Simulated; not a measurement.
**SiAs+ (singlet): from Hartree-Fock to the top rungs at distance Si1–As2 = 2.621 Å, 6-31G**

An exercise on one series of results from a longer session: the logs are not shown, and one member is left open.

The runs use an electronic-structure code, Gaussian basis; 6-31G, core rule «outside noble gas», up to 19 orbitals frozen.

The runs, in order: UHF; CCSD(T) on RHF; CCSD(T) on UHF; BCCD(T) on RHF; CISD; CCSDT(Q) on RHF; CCSDT(Q) on UHF; CCSDTQ on RHF; CASSCF and MRCISD+Q, 2 electrons in 2 orbitals; CASSCF and NEVPT2, 2 electrons in 2 orbitals; CASSCF and MRCISD+Q, 8 electrons in 8 orbitals; CASSCF and NEVPT4(SD), 8 electrons in 8 orbitals; CASSCF and NEVPT2, 8 electrons in 8 orbitals; Full CI.

34 further runs of the same task are left out: 1 for a known fault of the program, 26 that didn't finish, 7 set aside as unsound or not needed.

### The geometry

The geometry derives from a PBE0/def2-TZVP stationary point (not a proven minimum). One bond is set to the value named and the two fragments are kept rigid. No spin-orbit coupling is included. The filled d shell of As may be among the frozen orbitals whatever the setting's name suggests; the logs give the count.

2 atoms, charge 1, spin multiplicity 1.

Atoms are counted from 1 here; the program's logs count them from 0.

No contacts short enough for the rule that draws bonds.

Geometry (Å):

```xyz
2
charge 1, multiplicity 1
Si    0.0000    0.0000    0.0000
As    0.0000    0.0000    2.6210
```

The first run:

in.yaml

```yaml
crystal:
  periodic: [false, false, false]
  atoms:
    - {symbol: Si, position_ang: [0.000000, 0.000000, 0.000000]}
    - {symbol: As, position_ang: [0.000000, 0.000000, 2.621000]}
basis:
  gaussian: {orbitals: 6-31G}
total_charge: 1
magnetization: {spin_polarized: true, initial_magnetization: 0}
hamiltonian: {xc: hf}
output: {orbitals: {seedname: orbitals}}
```

Command:

```console
dft run in.yaml --threads 1 --pin off --events-out ev --progress --plain --max-ram 2393MiB
```

Among the steps run: UHF; CCSD(T) on RHF; CCSD(T) on UHF; BCCD(T) on RHF; CISD; CCSDT(Q) on RHF; CCSDT(Q) on UHF; CCSDTQ on RHF; CASSCF and MRCISD+Q, 2 electrons in 2 orbitals; CASSCF and NEVPT2, 2 electrons in 2 orbitals; CASSCF and MRCISD+Q, 8 electrons in 8 orbitals; CASSCF and NEVPT4(SD), 8 electrons in 8 orbitals; CASSCF and NEVPT2, 8 electrons in 8 orbitals; Full CI.

One of the session's tables, all rows but one given; the rest of the session is left out.

```
            method  from FCI (meV)
               RHF         +3356.0
              RMP2         +1086.7
              CISD               ?
             RCCSD          +319.4
          RCCSD(T)          +135.8
           BCCD(T)          +156.8
            RCCSDT           +68.2
         RCCSDT(Q)           +12.4
           RCCSDTQ            +6.5
    CASSCF valence          +799.9
    NEVPT2 valence          +188.9
NEVPT4(SD) valence           +15.7
    MRCISD valence           +12.9
  MRCISD+Q valence            -3.9
               FCI               0
```

**Question.** Estimate the row for CISD.

The run gave: from FCI (meV): +560.9. In the column «from FCI (meV)» it lies between RCCSD (+319.4) and CASSCF valence (+799.9).

Not comparable, so not listed: CASSCF and MRCISD+Q, 2 electrons in 2 orbitals (they don't share determinant, frozen orbitals or solution with the rows shown, or repeat one).

Limits of these values: The report flags that the cluster equations may have other roots. Left out of the table: CASSCF pair, NEVPT2 pair (the active space lost an orbital or holds another state than full CI finds). Left out of the table: UHF, UMP2, UCCSD, UCCSD(T), UCCSDT, UCCSDT(Q) (another determinant or state than the rows shown). The program flags RCCSDT(Q), RCCSDTQ as in doubt, so those rows may rest on another solution; read them beside their warnings. MRCISD+Q valence falls below full CI: the +Q correction isn't variational, and the cores differ from full CI's. Warnings in the runs' records: large orbital response, passed over end.

Run times: 14 timed runs behind this (inputs of 2 atoms) took 1.6 s to 3.4 min of wall time each (median 6 s), on one thread of Intel Xeon Platinum 8488C. For example: BCCD(T)/6-31G, 2.8 s; CCSD(T)/6-31G (2 runs), 3.3 to 32 s each; CCSDT(Q)/6-31G (2 runs), 3.8 to 44 s each; CCSDTQ/6-31G, 39 s. Each time covers all that its run computed. The hosts were shared, so the times are rough. The program was a development build.
